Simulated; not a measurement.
# SnO3: one candidate structure, part 2 of 3

Aim: relax SnO3 from this start, Ni3Sn (D0_19) type (P6_3/mmc, No. 194), and see where it ends.

DFT PBE, scalar-relativistic, plane waves, PAW. Earlier steps stand in the parts before.

**3. Rough relaxation on the coarse mesh**

Contents of input.yaml:

```yaml
crystal:
  lattice:
    - [5.2065139504, 0.0, 0.0]
    - [-2.6032569752, 4.5089733462, 0.0]
    - [0.0, 0.0, 4.1790307703]
  atoms:
    - { symbol: Sn, position: [0.3333333333, 0.6666666667, 0.25] }
    - { symbol: Sn, position: [0.6666666667, 0.3333333333, 0.75] }
    - { symbol: O, position: [0.833, 0.666, 0.25] }
    - { symbol: O, position: [0.167, 0.833, 0.75] }
    - { symbol: O, position: [0.334, 0.167, 0.25] }
    - { symbol: O, position: [0.167, 0.334, 0.75] }
    - { symbol: O, position: [0.833, 0.167, 0.25] }
    - { symbol: O, position: [0.666, 0.833, 0.75] }
basis:
  ecutwfc: 420
kpoints:
  mp_grid: { grid: [6, 6, 4] }
hamiltonian:
  xc: pbe
scf:
  occupations: { method: gaussian, width: 0.1 }
  lower_state_search: "off"
output:
  forces: true
  stress: true
  eigenvalues: true
relax:
  adjacent_minimum: "off"
  f_tol: 0.04
  max_steps: 70
  cell: { stress_tol: 0.4 }
```

Started as:

```bash
> dft run input.yaml --threads 1 --pin off --max-ram 2560MiB --backend cpu --events-out ev --progress --plain --runs-dir out
```

The log of the run:

```text
Warning: RAYON_NUM_THREADS=1 ignored (pool sized by the plan → 1); use --threads N
Engine: dft, aarch64-unknown-linux-gnu
Pseudopotentials: kind: paw
Pseudopotential: Sn, paw, valence charge 14, recommended cutoff 420 eV (normal), Sn.paw
Pseudopotential: O, paw, valence charge 6, recommended cutoff 420 eV (normal), O.paw
Functional definition: PBE
  parameter kappa = 0.804
  parameter beta = 0.06672455060314922
  exchange = pbe_x(kappa = kappa, mu = beta*pi^2/3)
  correlation = pbe_c(beta = beta)
Crystal: 8 atoms, lattice volume = 98.107 Å³
Basis set: ecut = 420 eV, 1903 PW (Γ), exchange–correlation on 72×72×60 points (8 copies of the dense FFT grid, shifted against one another)
Bands: 40, of which v1, the nominal top of the filled ones, is band 32 counted from 1 (31 counted from 0)
Symmetry: 24 space group operations
Space group: P63/mmc (ITA 194), of the structure as read, at distance tolerance 4.6e-5 Å
k-points: 21 of 144
Non-local potential: Sn, projectors of the file, l = 0: 2, l = 1: 2, l = 2: 2, l = 3: 2
Non-local potential: O, projectors of the file, l = 0: 2, l = 1: 2, l = 2: 1
PAW form: soft (Blöchl's): semilocal exchange-correlation on the pseudo side does not see the compensation charge
PAW one-centre angular grid: Sn, 590 points (default); XC on 64 Gauss nodes
PAW one-centre angular grid: O, 110 points (default); XC on 64 Gauss nodes
Initial density: superposition of atomic densities (neutral atoms: chi_scale 0, normalization atom), corrected by the library's trained network
Initial wavefunctions: pseudopotential atomic-orbital guess
Functional: x = pbe(κ = 0.804, μ = 0.2195149727645171), c = pbe(β = 0.06672455060314922)
SCF iter   1: F=—  HF=-15434.306395 eV  |F-HF|=—  |Δ(HF+E_count)|=         —  Δρ=6.10e-3  dr2=1.45e-2  ethr=1.77e-3  ⟨swp⟩=7.3  Hψ=3590  notcnv=0
preconditioner: auto → Kerker (q_TF=auto, 2.541 Å⁻¹)  [metal: Δε(μ)=0.029 eV  Ē_g=14.311 eV  σ=0.100 eV  W_gap=0.16  n_scr=26 (ndim 8)  ℏωp=30.0 eV  f_vac=0.001  D(μ)=15.39/eV (n_scr^D=276)]
SCF iter   2: F=—  HF=-15434.303225 eV  |F-HF|=—  |Δ(HF+E_count)|=   3.17e-3  Δρ=1.76e-3  dr2=3.44e-3  ethr=2.26e-5  ⟨swp⟩=1.0  Hψ=1008  notcnv=0
SCF iter   3: F=—  HF=-15434.302900 eV  |F-HF|=—  |Δ(HF+E_count)|=   3.25e-4  Δρ=5.92e-4  dr2=5.31e-4  ethr=5.37e-6  ⟨swp⟩=2.4  Hψ=1440  notcnv=0
SCF iter   4: F=—  HF=-15434.302842 eV  |F-HF|=—  |Δ(HF+E_count)|=   5.83e-5  Δρ=2.28e-4  dr2=1.49e-4  ethr=8.30e-7  ⟨swp⟩=2.7  Hψ=1519  notcnv=0
SCF iter   5: F=—  HF=-15434.302809 eV  |F-HF|=—  |Δ(HF+E_count)|=   3.32e-5  Δρ=8.81e-5  dr2=1.25e-5  ethr=2.33e-7  ⟨swp⟩=2.2  Hψ=1114  notcnv=0
SCF iter   6: F=—  HF=-15434.302974 eV  |F-HF|=—  |Δ(HF+E_count)|=   1.65e-4  Δρ=2.50e-5  dr2=8.79e-7  ethr=1.96e-8  ⟨swp⟩=3.0  Hψ=1587  notcnv=0
SCF iter   7: F=-15434.302974 eV  HF=-15434.302974 eV  |F-HF|=4.19e-8  |Δ(HF+E_count)|=   4.59e-7  Δρ=7.11e-6  dr2=4.48e-8  ethr=1.56e-10  ⟨swp⟩=6.2  Hψ=3704  notcnv=0
SCF 1 converged in 7 iterations: F = -15434.302974 eV  dr2 = 4.48e-8
relax step   1: F+E_penalty+E_count = -15434.30297428 eV  Δ(F+E_penalty+E_count) = +0.000e0 eV  max|allowed force component| = 1.457e0 eV/Å  Δτ_max = 0.0000 Å  P = -19.653 GPa  Ω = 98.107 Å³  (7 SCF iters, dr2 threshold 1.00e-7 eV, accepted)
Crystal: 8 atoms, lattice volume = 85.823 Å³
Basis set: ecut = 420 eV, 1675 PW (Γ), exchange–correlation on 72×72×60 points (8 copies of the dense FFT grid, shifted against one another)
Initial density: handed on by an earlier stage of this run
Initial wavefunctions: those handed on with the density
iter 1 solved again at ethr=8.13e-4 eV; its pass at ethr=3.10e-3 eV (dr2=5.20e-1 eV) is discarded
SCF iter   1: F=—  HF=-15436.366463 eV  |F-HF|=—  |Δ(HF+E_count)|=         —  Δρ=4.30e-2  dr2=5.15e-1  ethr=8.13e-4  ⟨swp⟩=1.0  Hψ=4040  notcnv=0
preconditioner: auto → Kerker (q_TF=auto, 2.598 Å⁻¹)  [metal: Δε(μ)=0.071 eV  Ē_g=15.499 eV  σ=0.100 eV  W_gap=0.37  n_scr=26 (ndim 8)  ℏωp=32.1 eV  f_vac=0.004  D(μ)=6.01/eV (n_scr^D=70)]
SCF iter   2: F=—  HF=-15436.246945 eV  |F-HF|=—  |Δ(HF+E_count)|=   1.20e-1  Δρ=1.67e-2  dr2=9.35e-2  ethr=8.04e-4  ⟨swp⟩=2.0  Hψ=985  notcnv=0
SCF iter   3: F=—  HF=-15436.226572 eV  |F-HF|=—  |Δ(HF+E_count)|=   2.04e-2  Δρ=3.31e-3  dr2=2.90e-3  ethr=1.46e-4  ⟨swp⟩=2.0  Hψ=1185  notcnv=0
SCF iter   4: F=—  HF=-15436.227414 eV  |F-HF|=—  |Δ(HF+E_count)|=   8.42e-4  Δρ=1.18e-3  dr2=4.04e-4  ethr=4.54e-6  ⟨swp⟩=2.6  Hψ=1530  notcnv=0
SCF iter   5: F=—  HF=-15436.227385 eV  |F-HF|=—  |Δ(HF+E_count)|=   2.85e-5  Δρ=1.43e-4  dr2=2.22e-5  ethr=6.31e-7  ⟨swp⟩=2.1  Hψ=1306  notcnv=0
SCF iter   6: F=—  HF=-15436.227402 eV  |F-HF|=—  |Δ(HF+E_count)|=   1.61e-5  Δρ=1.22e-4  dr2=6.56e-6  ethr=3.46e-8  ⟨swp⟩=2.0  Hψ=1149  notcnv=0
SCF iter   7: F=—  HF=-15436.227403 eV  |F-HF|=—  |Δ(HF+E_count)|=   1.43e-6  Δρ=2.11e-5  dr2=8.25e-7  ethr=1.02e-8  ⟨swp⟩=2.0  Hψ=1104  notcnv=0
SCF iter   8: F=-15436.227403 eV  HF=-15436.227403 eV  |F-HF|=2.43e-8  |Δ(HF+E_count)|=   5.34e-8  Δρ=6.53e-6  dr2=3.79e-8  ethr=1.25e-9  ⟨swp⟩=6.1  Hψ=3253  notcnv=0
SCF 2 converged in 8 iterations: F = -15436.227403 eV  dr2 = 3.79e-8
relax step   2: F+E_penalty+E_count = -15436.22740295 eV  Δ(F+E_penalty+E_count) = -1.924e0 eV  max|allowed force component| = 4.541e-1 eV/Å  Δτ_max = 0.1171 Å  P = -6.845 GPa  Ω = 85.823 Å³  energy of the carried Pulay correction = +6.340e-2 eV  (8 SCF iters, dr2 threshold 8.00e-7 eV, accepted)
Crystal: 8 atoms, lattice volume = 79.926 Å³
Basis set: ecut = 420 eV, 1579 PW (Γ), exchange–correlation on 72×72×60 points (8 copies of the dense FFT grid, shifted against one another)
iter 1 solved again at ethr=2.37e-4 eV; its pass at ethr=3.10e-3 eV (dr2=1.52e-1 eV) is discarded
SCF iter   1: F=—  HF=-15436.382436 eV  |F-HF|=—  |Δ(HF+E_count)|=         —  Δρ=2.29e-2  dr2=1.47e-1  ethr=2.37e-4  ⟨swp⟩=1.2  Hψ=3936  notcnv=0
preconditioner: auto → Resta (q_TF=auto, 2.629 Å⁻¹)  ε∞=5.2  [insulator: Δε(μ)=0.139 eV  Ē_g=16.150 eV  σ=0.100 eV  W_gap=0.66  n_scr=26 (ndim 8)  ℏωp=33.2 eV  f_vac=0.004  D(μ)=3.64/eV (n_scr^D=26)  ε∞_Penn≈5.2]
SCF iter   2: F=—  HF=-15436.343006 eV  |F-HF|=—  |Δ(HF+E_count)|=   3.94e-2  Δρ=1.02e-2  dr2=3.02e-2  ethr=2.30e-4  ⟨swp⟩=2.9  Hψ=1317  notcnv=0
SCF iter   3: F=—  HF=-15436.334313 eV  |F-HF|=—  |Δ(HF+E_count)|=   8.69e-3  Δρ=1.21e-3  dr2=4.12e-4  ethr=4.72e-5  ⟨swp⟩=2.7  Hψ=1465  notcnv=0
SCF iter   4: F=—  HF=-15436.334467 eV  |F-HF|=—  |Δ(HF+E_count)|=   1.55e-4  Δρ=1.80e-4  dr2=2.12e-5  ethr=6.43e-7  ⟨swp⟩=2.2  Hψ=1210  notcnv=0
SCF iter   5: F=—  HF=-15436.334481 eV  |F-HF|=—  |Δ(HF+E_count)|=   1.38e-5  Δρ=4.24e-5  dr2=1.61e-6  ethr=3.31e-8  ⟨swp⟩=2.2  Hψ=1220  notcnv=0
SCF iter   6: F=-15436.334483 eV  HF=-15436.334483 eV  |F-HF|=6.51e-8  |Δ(HF+E_count)|=   1.80e-6  Δρ=9.28e-6  dr2=9.25e-8  ethr=1.25e-9  ⟨swp⟩=6.2  Hψ=3407  notcnv=0
SCF 3 converged in 6 iterations: F = -15436.334483 eV  dr2 = 9.25e-8
relax step   3: F+E_penalty+E_count = -15436.33448309 eV  Δ(F+E_penalty+E_count) = -1.071e-1 eV  max|allowed force component| = 6.581e-1 eV/Å  Δτ_max = 0.0456 Å  P = +6.106 GPa  Ω = 79.926 Å³  energy of the carried Pulay correction = +9.696e-2 eV  (6 SCF iters, dr2 threshold 8.00e-7 eV, accepted)
[... from here on, the SCF cycles and remarks between the steps are left out ...]
relax step   4: F+E_penalty+E_count = -15436.47724004 eV  Δ(F+E_penalty+E_count) = -1.428e-1 eV  max|allowed force component| = 1.849e-1 eV/Å  Δτ_max = 0.0352 Å  P = +2.443 GPa  Ω = 80.639 Å³  energy of the carried Pulay correction = +9.278e-2 eV  (6 SCF iters, dr2 threshold 8.00e-7 eV, accepted)
relax step   5: F+E_penalty+E_count = -15436.71132788 eV  Δ(F+E_penalty+E_count) = -2.341e-1 eV  max|allowed force component| = 1.208e-2 eV/Å  Δτ_max = 0.0388 Å  P = +0.778 GPa  Ω = 80.904 Å³  energy of the carried Pulay correction = +9.124e-2 eV  (6 SCF iters, dr2 threshold 8.00e-7 eV, accepted)
relax step   6: F+E_penalty+E_count = -15436.85680454 eV  Δ(F+E_penalty+E_count) = -1.455e-1 eV  max|allowed force component| = 3.024e-2 eV/Å  Δτ_max = 0.0246 Å  P = +2.421 GPa  Ω = 80.814 Å³  energy of the carried Pulay correction = +9.176e-2 eV  (6 SCF iters, dr2 threshold 8.00e-7 eV, accepted)
relax step   7: F+E_penalty+E_count = -15436.89056333 eV  Δ(F+E_penalty+E_count) = -3.376e-2 eV  max|allowed force component| = 3.410e-2 eV/Å  Δτ_max = 0.0128 Å  P = +0.875 GPa  Ω = 82.642 Å³  energy of the carried Pulay correction = +8.123e-2 eV  (6 SCF iters, dr2 threshold 8.00e-7 eV, accepted)
relax step   8: F+E_penalty+E_count = -15436.88859424 eV  Δ(F+E_penalty+E_count) = +1.969e-3 eV  max|allowed force component| = 1.534e-3 eV/Å  Δτ_max = 0.0027 Å  P = -0.161 GPa  Ω = 83.240 Å³  energy of the carried Pulay correction = +7.783e-2 eV  (6 SCF iters, dr2 threshold 8.00e-7 eV, accepted)
relax step   9: F+E_penalty+E_count = -15436.97800372 eV  Δ(F+E_penalty+E_count) = -8.941e-2 eV  max|allowed force component| = 1.322e-2 eV/Å  Δτ_max = 0.0000 Å  P = +1.053 GPa  Ω = 83.240 Å³  stress off target by 4.31e0 GPa  SCF on the basis re-selected at this cell (its energy is not comparable with the rows above)  (6 SCF iters)
relax step  10: F+E_penalty+E_count = -15437.02744048 eV  Δ(F+E_penalty+E_count) = -4.944e-2 eV  max|allowed force component| = 2.144e-3 eV/Å  Δτ_max = 0.0161 Å  P = +0.733 GPa  Ω = 85.330 Å³  energy of the carried Pulay correction = -1.652e-2 eV  (6 SCF iters, dr2 threshold 8.00e-7 eV, accepted)
relax step  11: F+E_penalty+E_count = -15437.02182164 eV  Δ(F+E_penalty+E_count) = +5.619e-3 eV  max|allowed force component| = 6.474e-3 eV/Å  Δτ_max = 0.0019 Å  P = -0.425 GPa  Ω = 86.366 Å³  energy of the carried Pulay correction = -2.371e-2 eV  (6 SCF iters, dr2 threshold 8.00e-7 eV, accepted)
relax step  12: F+E_penalty+E_count = -15437.02484388 eV  Δ(F+E_penalty+E_count) = -3.022e-3 eV  max|allowed force component| = 1.042e-3 eV/Å  Δτ_max = 0.0010 Å  P = +0.002 GPa  Ω = 86.004 Å³  energy of the carried Pulay correction = -2.122e-2 eV  (6 SCF iters, dr2 threshold 5.79e-7 eV, accepted)
relax step  13: F+E_penalty+E_count = -15437.06417998 eV  Δ(F+E_penalty+E_count) = -3.934e-2 eV  max|allowed force component| = 3.704e-3 eV/Å  Δτ_max = 0.0000 Å  P = +0.658 GPa  Ω = 86.004 Å³  stress off target by 1.59e0 GPa  SCF on the basis re-selected at this cell (its energy is not comparable with the rows above)  (6 SCF iters)
relax step  14: F+E_penalty+E_count = -15437.06414852 eV  Δ(F+E_penalty+E_count) = +3.147e-5 eV  max|allowed force component| = 2.736e-3 eV/Å  Δτ_max = 0.0031 Å  P = +0.216 GPa  Ω = 86.978 Å³  energy of the carried Pulay correction = -7.545e-3 eV  (6 SCF iters, dr2 threshold 8.00e-7 eV, accepted)
relax step  15: F+E_penalty+E_count = -15437.06172125 eV  Δ(F+E_penalty+E_count) = +2.427e-3 eV  max|allowed force component| = 2.485e-4 eV/Å  Δτ_max = 0.0012 Å  P = +0.023 GPa  Ω = 87.361 Å³  energy of the carried Pulay correction = -1.064e-2 eV  (6 SCF iters, dr2 threshold 5.09e-7 eV, accepted)
iter 1 solved again at ethr=1.02e-7 eV; its pass at ethr=3.10e-3 eV (dr2=6.53e-5 eV) is discarded
SCF iter   1: F=—  HF=-15437.074682 eV  |F-HF|=—  |Δ(HF+E_count)|=         —  Δρ=3.15e-4  dr2=1.01e-5  ethr=1.02e-7  ⟨swp⟩=3.5  Hψ=5879  notcnv=0
preconditioner: auto → Resta (q_TF=auto, 2.590 Å⁻¹)  ε∞=5.3  [insulator: Δε(μ)=0.459 eV  Ē_g=15.415 eV  σ=0.100 eV  W_gap=1.00  n_scr=22 (ndim 8)  ℏωp=31.8 eV  f_vac=0.002  D(μ)=0.01/eV (n_scr^D=0)  ε∞_Penn≈5.3]
SCF iter   2: F=—  HF=-15437.074705 eV  |F-HF|=—  |Δ(HF+E_count)|=   2.36e-5  Δρ=1.58e-4  dr2=2.21e-6  ethr=1.57e-8  ⟨swp⟩=2.0  Hψ=1137  notcnv=0
SCF iter   3: F=—  HF=-15437.074747 eV  |F-HF|=—  |Δ(HF+E_count)|=   4.21e-5  Δρ=1.95e-5  dr2=5.80e-8  ethr=3.46e-9  ⟨swp⟩=2.0  Hψ=1302  notcnv=0
iter 4 did not close the SCF: its close was put off for the readings that it lacked (scf_convergence_deferred on its scf_iter line)
SCF iter   4: F=-15437.074748 eV  HF=-15437.074748 eV  |F-HF|=1.58e-9  |Δ(HF+E_count)|=   4.40e-7  Δρ=1.21e-6  dr2=8.48e-10  ethr=9.07e-11  ⟨swp⟩=2.0  Hψ=1289  notcnv=0
iter 5 did not close the SCF: its close was put off for the readings that it lacked (scf_convergence_deferred on its scf_iter line)
SCF iter   5: F=-15437.074748 eV  HF=-15437.074748 eV  |F-HF|=1.82e-11  |Δ(HF+E_count)|=   1.71e-9  Δρ=1.93e-7  dr2=4.51e-11  ethr=1.33e-12  ⟨swp⟩=2.4  Hψ=1372  notcnv=0
SCF iter   6: F=-15437.074748 eV  HF=-15437.074748 eV  |F-HF|=1.82e-12  |Δ(HF+E_count)|=  3.27e-11  Δρ=6.22e-8  dr2=3.45e-12  ethr=1.00e-12  ⟨swp⟩=2.2  Hψ=2183  notcnv=0
SCF 16 converged in 6 iterations: F = -15437.074748 eV  dr2 = 3.45e-12
relax step  16: F+E_penalty+E_count = -15437.07474785 eV  Δ(F+E_penalty+E_count) = -1.303e-2 eV  max|allowed force component| = 4.623e-4 eV/Å  Δτ_max = 0.0000 Å  P = +0.102 GPa  Ω = 87.361 Å³  stress off target by 3.71e-1 GPa  SCF on the basis re-selected at this cell (its energy is not comparable with the rows above)  (6 SCF iters)
basis re-selected at this cell: Δ(F+E_penalty+E_count) = -1.303e-2 eV, ΔP = +0.080 GPa vs the last step (what re-selecting the basis moved, of the pressure what is left beyond the Pulay correction that the steps carried, after the strain that the cell walked since its last selection, with what the two solves' SCF thresholds leave and, on support functions, any second-order correction that the steps lacked; it is no measure of the basis error at this ecutwfc). This SCF's stress stands 3.71e-1 GPa from its target on what of the cell is left free (relax.cell.stress_tol is 4.00e-1 GPa) and its largest allowed force component is 4.62e-4 eV/Å (relax.f_tol is 4.00e-2 eV/Å): within both
SCF converged after 6 iterations
Free energy (F): -15437.074748 eV
Harris-Foulkes:  -15437.074748 eV  (|F-HF|=1.82e-12)
Internal energy: -15437.074688 eV  (E = F + TS)
E sigma→0 (E₀):  -15437.074718 eV
Entropy (-TS):   -0.000059 eV (-0.007 meV/atom)
Fermi energy:    9.433054 eV
--- Per-component energies (eV) ---
  E_band       = -125.374448
  E_kinetic    = 1403.215055
  E_local      = -2922.447289  (includes V_loc(G=0)·N_el)
  E_nonlocal   = 228.725570
  E_hartree    = 1422.571167
  E_xc         = -1197.946044
  E_vxc        = -745.027939  (∫ρ·V_xc dr)
  E_paw        = -9225.957851  (= ΣΔE_a)
  E_vpaw       = -934.995788  (= ΣTr[D̂ρ^β])
  E_aug_tail   = 0.013535  (compensation charges beyond the density's cutoff)
  E_ewald      = -5145.248831
  E_smearing   = -0.000059  (= −TS)
  E_closure    = 0.000000  (closes the sum)
  Σ components = -15437.074748   (vs F -15437.074748, Δ=0.00e0)
--- Forces (eV/Å), atoms counted from 1 ---
  atom   1  Sn    -0.00000000    -0.00000000     0.00000000
  atom   2  Sn     0.00000000     0.00000000     0.00000000
  atom   3  O      0.00000000     0.00046226     0.00000000
  atom   4  O     -0.00040033     0.00023113     0.00000000
  atom   5  O     -0.00040033    -0.00023113     0.00000000
  atom   6  O     -0.00000000    -0.00046226     0.00000000
  atom   7  O      0.00040033    -0.00023113     0.00000000
  atom   8  O      0.00040033     0.00023113     0.00000000
  max |Σ_I F_I| component: 2.32e-17 eV/Å
--- Stress (GPa, compression-positive) ---
       -0.032171       0.000000       0.000000
        0.000000      -0.032171       0.000000
        0.000000       0.000000       0.371487
  P = ⅓ Tr σ = 0.1024 GPa (1.024 kbar)
--- Band table (eV; the first three rows and the last of 21) ---
  k-point 0: bands = ["-12.0960", "-11.8787", "-11.7461", "-11.7461", "-11.7082", "-11.7082", "-11.6702", "-11.6702", "-11.6036", "-11.6036", "-10.1712", "-8.7796", "-6.4900", "-6.4900", "-6.2731", "-6.2731", "3.1802", "3.1868", "3.1868", "3.4178", "3.6445", "3.8502", "3.8502", "6.8288", "7.5442", "7.6158", "7.6158", "7.7338", "8.6781", "8.6781", "8.7374", "9.0792", "10.4967", "10.4967", "10.6077", "10.6077", "15.2606", "15.6247", "19.6320", "19.6320"]
  k-point 1: bands = ["-12.0633", "-11.9095", "-11.7592", "-11.7592", "-11.7291", "-11.7291", "-11.6431", "-11.6431", "-11.5993", "-11.5993", "-9.9943", "-9.0161", "-6.4519", "-6.4519", "-6.2978", "-6.2978", "3.2140", "3.2140", "3.3769", "3.4977", "3.6829", "3.6829", "3.8397", "5.6217", "7.7731", "7.8654", "7.8654", "8.6244", "8.6244", "8.6737", "8.7850", "9.0275", "10.5160", "10.5160", "10.5935", "10.5935", "14.8562", "15.2103", "19.6818", "19.6818"]
  k-point 2: bands = ["-11.9854", "-11.9854", "-11.7575", "-11.7575", "-11.7575", "-11.7575", "-11.6092", "-11.6092", "-11.6092", "-11.6092", "-9.5343", "-9.5343", "-6.3681", "-6.3681", "-6.3681", "-6.3681", "3.3807", "3.3807", "3.3807", "3.3807", "3.6002", "3.6002", "4.4340", "4.4340", "8.3400", "8.3400", "8.3400", "8.3400", "8.5299", "8.5299", "8.9046", "8.9046", "10.5567", "10.5567", "10.5567", "10.5567", "14.7411", "14.7411", "19.9397", "19.9397"]
  k-point 20: bands = ["-11.7749", "-11.7749", "-11.6539", "-11.6539", "-11.6512", "-11.6512", "-11.6500", "-11.6500", "-11.6188", "-11.6188", "-8.5619", "-8.5619", "-8.1108", "-8.1108", "-6.9748", "-6.9748", "1.7083", "1.7083", "5.7075", "5.7075", "5.8065", "5.8065", "6.9284", "6.9284", "7.1476", "7.1476", "7.1836", "7.1836", "8.1071", "8.1071", "8.4165", "8.4165", "9.6815", "9.6815", "12.5556", "12.5556", "13.5814", "13.5814", "17.8141", "17.8141"]
--- Relaxed structure (13 steps of the walk, 13 accepted, 3 SCFs on fresh bases) ---
  F+E_penalty+E_count = -15437.07474785 eV   max|allowed force component| = 4.623e-4 eV/Å   (the final SCF, on the basis selected at the relaxed cell)
  cell:  # Å, volume = 87.3615 Å³
    - [4.465745199694213, 0.0, 0.0]
    - [-2.2328725998471066, 3.8674487897636003, 0.0]
    - [0.0, 0.0, 5.058264301680235]
  atoms:
    - { symbol: Sn, position: [0.33333333333333326, 0.6666666666666667, 0.24999999999999997] }
    - { symbol: Sn, position: [0.6666666666666667, 0.3333333333333333, 0.75] }
    - { symbol: O, position: [0.8299492197970619, 0.6598984395941238, 0.24999999999999997] }
    - { symbol: O, position: [0.170050780202938, 0.8299492197970619, 0.75] }
    - { symbol: O, position: [0.34010156040587614, 0.17005078020293804, 0.24999999999999997] }
    - { symbol: O, position: [0.17005078020293804, 0.3401015604058761, 0.75] }
    - { symbol: O, position: [0.829949219797062, 0.17005078020293804, 0.24999999999999997] }
    - { symbol: O, position: [0.6598984395941241, 0.8299492197970619, 0.75] }
```

Run time: 67 s. Hardware: 1 thread of Arm Neoverse V2, shared host; peak memory 0.38 GiB.

Relaxation path:

| step | E - E(step 1) (eV/cell) | largest force component (eV/Å) | pressure (GPa) | volume (Å³) |
| --- | --- | --- | --- | --- |
| 1 | 0.0000 | 1.4565 | -19.65 | 98.11 |
| 2 | -1.9244 | 0.4541 | -6.84 | 85.82 |
| 3 | -2.0315 | 0.6581 | 6.11 | 79.93 |
| 4 | -2.1743 | 0.1849 | 2.44 | 80.64 |
| 5 | -2.4084 | 0.0121 | 0.78 | 80.90 |
| 6 | -2.5538 | 0.0302 | 2.42 | 80.81 |
| 7 | -2.5876 | 0.0341 | 0.88 | 82.64 |
| 8 | -2.5856 | 0.0015 | -0.16 | 83.24 |
| 9 | -2.6750 | 0.0132 | 1.05 | 83.24 |
| 10 | -2.7245 | 0.0021 | 0.73 | 85.33 |
| 11 | -2.7188 | 0.0065 | -0.43 | 86.37 |
| 12 | -2.7219 | 0.0010 | 0.00 | 86.00 |
| 13 | -2.7612 | 0.0037 | 0.66 | 86.00 |
| 14 | -2.7612 | 0.0027 | 0.22 | 86.98 |
| 15 | -2.7587 | 0.0002 | 0.02 | 87.36 |
| 16 | -2.7718 | 0.0005 | 0.10 | 87.36 |

Step 1 is the start. Steps 9, 13, 16 each repeat the geometry before them on a plane-wave basis chosen anew, so the energy can jump there without any move. The walk judges its steps with a correction for the finite basis (Pulay term) that this column leaves out, so accepted steps can climb here and lower ones be refused.

|  | before | after | change |
| --- | --- | --- | --- |
| a (Å) | 5.207 | 4.466 | -14.2 % |
| b (Å) | 5.207 | 4.466 | -14.2 % |
| c (Å) | 4.179 | 5.058 | +21.0 % |
| volume (Å³/atom) | 12.26 | 10.92 | -11.0 % |
| shortest distance (Å) | 2.572 | 2.188 | -15.0 % |
| space group (0.01 Å) | P6_3/mmc | P6_3/mmc | same |

Forces and stress were held to the start's 24 operations: a distortion of lower symmetry was not tested.

(Continued in part 3 of 3.)
